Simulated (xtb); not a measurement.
# GFN2-xTB run of C3H4BrF (SMILES FC/C=C/Br), part 2 of 2

xtb 6.7.1. Earlier steps stand in the parts before.

**3. The doublet cation**

Input file input.inp:

```
$chrg 1
$spin 1
$end
```

Input file start.xyz:

```xyz
9

F      0.47326     0.55421     1.72656
C      0.96133     0.58028     0.44749
C      0.03223    -0.07540    -0.52178
C     -1.12140    -0.61513    -0.17314
Br    -2.27377    -1.43703    -1.42006
H      1.11483     1.63453     0.18458
H      1.93088     0.06636     0.46359
H      0.37678    -0.07771    -1.54556
H     -1.49412    -0.63012     0.83831
```

Run with:

```bash
xtb --grad --gfn 2 --input input.inp -- start.xyz > run.log
```

The log of the run:

```text
* xtb version 6.7.1
   ID    Z sym.   atoms
    1    9 F      1
    2    6 C      2-4
    3   35 Br     5
    4    1 H      6-9

           -------------------------------------------------
          |                Calculation Setup                |
           -------------------------------------------------

          program call               : xtb --grad --gfn 2 --input input.inp -- start.xyz
          coordinate file            : start.xyz
          omp threads                :                     1

           -------------------------------------------------
          |                 G F N 2 - x T B                 |
           -------------------------------------------------

      * Hamiltonian:
        H0-scaling (s, p, d)           1.850000    2.230000    2.230000
        zeta-weighting                 0.500000
      * Dispersion:
        s8                             2.700000
        a1                             0.520000
        a2                             5.000000
        s9                             5.000000
      * Repulsion:
        kExp                           1.500000    1.000000
        rExp                           1.000000
      * Coulomb:
        alpha                          2.000000
        third order                    shell-resolved
        anisotropic                    true
        a3                             3.000000
        a5                             4.000000
        cn-shift                       1.200000
        cn-exp                         4.000000
        max-rad                        5.000000

          ...................................................
          :                      SETUP                      :
          :.................................................:
          :  # basis functions                  30          :
          :  # atomic orbitals                  29          :
          :  # shells                           15          :
          :  # electrons                        29          :
          :  max. iterations                   250          :
          :  Hamiltonian                  GFN2-xTB          :
          :  restarted?                      false          :
          :  GBSA solvation                  false          :
          :  PC potential                    false          :
          :  electronic temp.          300.0000000     K    :
          :  accuracy                    1.0000000          :
          :  -> integral cutoff          0.2500000E+02      :
          :  -> integral neglect         0.1000000E-07      :
          :  -> SCF convergence          0.1000000E-05 Eh   :
          :  -> wf. convergence          0.1000000E-03 e    :
          :  Broyden damping             0.4000000          :
          :  net charge                          1          :
          :  unpaired electrons                  1          :
          ...................................................

 iter      E             dE          RMSdq      gap      omega  full diag
   1    -16.8153746 -0.168154E+02  0.542E+00    4.86       0.0  T
   2    -16.7949894  0.203851E-01  0.397E+00    3.75       1.0  T
   3    -16.8135596 -0.185702E-01  0.279E+00    4.58       1.0  T
   4    -16.8514978 -0.379382E-01  0.191E+00    4.70       1.0  T
   5    -16.8628069 -0.113092E-01  0.109E+00    4.49       1.0  T
   6    -16.8638376 -0.103062E-02  0.691E-01    4.50       1.0  T
   7    -16.8655392 -0.170162E-02  0.201E-01    4.46       1.0  T
   8    -16.8654442  0.949574E-04  0.255E-01    4.43       1.0  T
   9    -16.8657043 -0.260063E-03  0.800E-02    4.44       1.0  T
  10    -16.8656985  0.581681E-05  0.743E-02    4.44       1.0  T
  11    -16.8657215 -0.230657E-04  0.207E-02    4.44       1.6  T
  12    -16.8657229 -0.132736E-05  0.171E-02    4.44       1.9  T
  13    -16.8657240 -0.118741E-05  0.507E-03    4.44       6.6  T
  14    -16.8657242 -0.121129E-06  0.328E-03    4.44      10.2  T
  15    -16.8657242 -0.416971E-07  0.156E-03    4.44      21.4  T
  16    -16.8657242 -0.152090E-07  0.548E-04    4.44      60.8  T
  17    -16.8657242 -0.904446E-09  0.198E-04    4.44     167.9  T

   *** convergence criteria satisfied after 17 iterations ***

         #    Occupation            Energy/Eh            Energy/eV
      -------------------------------------------------------------
         1        2.0000           -1.0578114             -28.7845
       ...           ...                  ...                  ...
         9        2.0000           -0.7372174             -20.0607
        10        2.0000           -0.7155851             -19.4721
        11        2.0000           -0.7075700             -19.2540
        12        2.0000           -0.6780381             -18.4504
        13        2.0000           -0.6762118             -18.4007
        14        1.9880           -0.6535694             -17.7845
        15        1.0120           -0.6451952             -17.5567 (HOMO)
        16                         -0.4820098             -13.1162 (LUMO)
        17                         -0.4335281             -11.7969
        18                         -0.2061233              -5.6089
        19                         -0.2030593              -5.5255
        20                         -0.1918603              -5.2208
       ...                                ...                  ...
        29                          0.3655301               9.9466
      -------------------------------------------------------------
                  HL-Gap            0.1631855 Eh            4.4405 eV
             Fermi-level           -0.6064924 Eh          -16.5035 eV

 SCC (total)                   0 d,  0 h,  0 min,  0.004 sec
 SCC setup                      ...        0 min,  0.000 sec (  1.234%)
 Dispersion                     ...        0 min,  0.000 sec (  0.852%)
 classical contributions        ...        0 min,  0.000 sec (  0.236%)
 integral evaluation            ...        0 min,  0.001 sec ( 13.124%)
 iterations                     ...        0 min,  0.002 sec ( 57.734%)
 molecular gradient             ...        0 min,  0.001 sec ( 25.382%)
 printout                       ...        0 min,  0.000 sec (  1.302%)

         :::::::::::::::::::::::::::::::::::::::::::::::::::::
         ::                     SUMMARY                     ::
         :::::::::::::::::::::::::::::::::::::::::::::::::::::
         :: total energy             -16.712411931892 Eh    ::
         :: gradient norm              0.068646904626 Eh/a0 ::
         :: HOMO-LUMO gap              4.440502998571 eV    ::
         ::.................................................::
         :: SCC energy               -16.865723264832 Eh    ::
         :: -> isotropic ES            0.120030487020 Eh    ::
         :: -> anisotropic ES         -0.010236420245 Eh    ::
         :: -> anisotropic XC          0.004039487000 Eh    ::
         :: -> dispersion             -0.004163470600 Eh    ::
         :: repulsion energy           0.153311332940 Eh    ::
         :: add. restraining           0.000000000000 Eh    ::
         :: total charge               1.000000000001 e     ::
         :::::::::::::::::::::::::::::::::::::::::::::::::::::

           -------------------------------------------------
          |                Property Printout                |
           -------------------------------------------------

    * Orbital Energies and Occupations

         #    Occupation            Energy/Eh            Energy/eV
      -------------------------------------------------------------
         1        2.0000           -1.0578114             -28.7845
       ...           ...                  ...                  ...
         3        2.0000           -0.8992029             -24.4686
         4        2.0000           -0.8548053             -23.2604
         5        2.0000           -0.8032237             -21.8568
         6        2.0000           -0.7809912             -21.2519
         7        2.0000           -0.7713956             -20.9907
         8        2.0000           -0.7656220             -20.8336
         9        2.0000           -0.7372174             -20.0607
        10        2.0000           -0.7155851             -19.4721
        11        2.0000           -0.7075700             -19.2540
        12        2.0000           -0.6780381             -18.4504
        13        2.0000           -0.6762118             -18.4007
        14        1.9880           -0.6535694             -17.7845
        15        1.0120           -0.6451952             -17.5567 (HOMO)
        16                         -0.4820098             -13.1162 (LUMO)
        17                         -0.4335281             -11.7969
        18                         -0.2061233              -5.6089
        19                         -0.2030593              -5.5255
        20                         -0.1918603              -5.2208
        21                         -0.1740059              -4.7349
        22                         -0.1645566              -4.4778
        23                         -0.1046018              -2.8464
        24                         -0.0886277              -2.4117
        25                         -0.0587627              -1.5990
        26                         -0.0177724              -0.4836
       ...                                ...                  ...
        29                          0.3655301               9.9466
      -------------------------------------------------------------
                  HL-Gap            0.1631855 Eh            4.4405 eV
             Fermi-level           -0.6064924 Eh          -16.5035 eV

     #   Z          covCN         q      C6AA      α(0)
     1   9 F        0.784    -0.145    10.681     3.860
     2   6 C        3.613     0.093    19.509     6.376
     3   6 C        2.977     0.019    27.576     8.614
     4   6 C        2.830     0.079    26.238     8.394
     5  35 Br       1.011     0.228   178.842    21.562
     6   1 H        0.924     0.197     1.115     1.652
     7   1 H        0.924     0.197     1.115     1.652
     8   1 H        0.926     0.154     1.363     1.826
     9   1 H        0.927     0.178     1.215     1.723

 Mol. C6AA /au·bohr⁶  :       1272.607909
 Mol. C8AA /au·bohr⁸  :      45791.887298
 Mol. α(0) /au        :         55.658538

Wiberg/Mayer (AO) data.
largest (>0.10) Wiberg bond orders for each atom

 ---------------------------------------------------------------------------
     #   Z sym  total        # sym  WBO       # sym  WBO       # sym  WBO
 ---------------------------------------------------------------------------
     1   9 F    1.174 --     2 C    0.985
     2   6 C    3.897 --     3 C    1.105     1 F    0.985     6 H    0.856
                             7 H    0.856
     3   6 C    3.923 --     4 C    1.657     2 C    1.105     8 H    0.939
     4   6 C    3.885 --     3 C    1.657     5 Br   1.235     9 H    0.928
     5  35 Br   1.556 --     4 C    1.235
     6   1 H    0.957 --     2 C    0.856
     7   1 H    0.957 --     2 C    0.856
     8   1 H    0.976 --     3 C    0.939
     9   1 H    0.967 --     4 C    0.928
 ---------------------------------------------------------------------------

Topologies differ in total number of bonds
Writing topology from bond orders to xtbtopo.mol

molecular dipole:
                 x           y           z       tot (Debye)
 q only:       -0.365      -0.364      -0.976
   full:       -0.471      -0.445      -1.121       3.292
molecular quadrupole (traceless):
                xx          xy          yy          xz          yz          zz
 q only:        6.739       7.281      -2.061       3.081       1.870      -4.678
  q+dip:        8.236       8.216      -1.834       3.276       1.703      -6.402
   full:        7.767       7.544      -1.094       3.998       1.844      -6.673

           -------------------------------------------------
          | TOTAL ENERGY              -16.712411931892 Eh   |
          | GRADIENT NORM               0.068646904626 Eh/α |
          | HOMO-LUMO GAP               4.440502998571 eV   |
           -------------------------------------------------

------------------------------------------------------------------------
------------------------------------------------------------------------
 total:
 * wall-time:     0 d,  0 h,  0 min,  0.009 sec
 *  cpu-time:     0 d,  0 h,  0 min,  0.009 sec
 * ratio c/w:     1.000 speedup
 SCF:
 * wall-time:     0 d,  0 h,  0 min,  0.004 sec
 *  cpu-time:     0 d,  0 h,  0 min,  0.004 sec
 * ratio c/w:     1.000 speedup
```

Standard error:

```text
normal termination of xtb
```

It took 0.025 s on 1 thread of Intel Xeon 6975P-C (Granite Rapids), shared host.

**4. Results**

What follows sums up all 2 parts.

Level: GFN2-xTB.

| quantity | value |
| --- | --- |
| singlet C3H4BrF: total energy | -17.24314 Eh |
| singlet C3H4BrF: dipole moment | 3.22 D |
| singlet C3H4BrF: HOMO energy | -11.18 eV |
| singlet C3H4BrF: LUMO energy | -6.85 eV |
| singlet C3H4BrF: HOMO–LUMO gap | 4.32 eV |
| singlet C3H4BrF: dispersion energy | -12.63 kJ/mol |
| singlet C3H4BrF: largest force on an atom | 0.011 eV/Å |
| singlet C3H4BrF: mean polarisability (D4 model) | 58.9 bohr³ |
| doublet cation: total energy | -16.71241 Eh |
| doublet cation: HOMO energy (partly filled) | -17.56 eV |
| doublet cation: LUMO energy | -13.12 eV |
| doublet cation: dispersion energy | -10.93 kJ/mol |
| doublet cation: largest force on an atom | 2.355 eV/Å |
| doublet cation: mean polarisability (D4 model) | 55.7 bohr³ |
| vertical ionisation energy (to the doublet cation) | 14.442 eV |

**Reading.** The vertical ionisation energy comes to 14.44 eV (333 kcal/mol). xTB total energies overstate such differences by several eV unless an empirical shift is taken off; none is applied here. Mulliken charges (doublet cation) run from -0.14 on F1 to +0.23 on Br5.
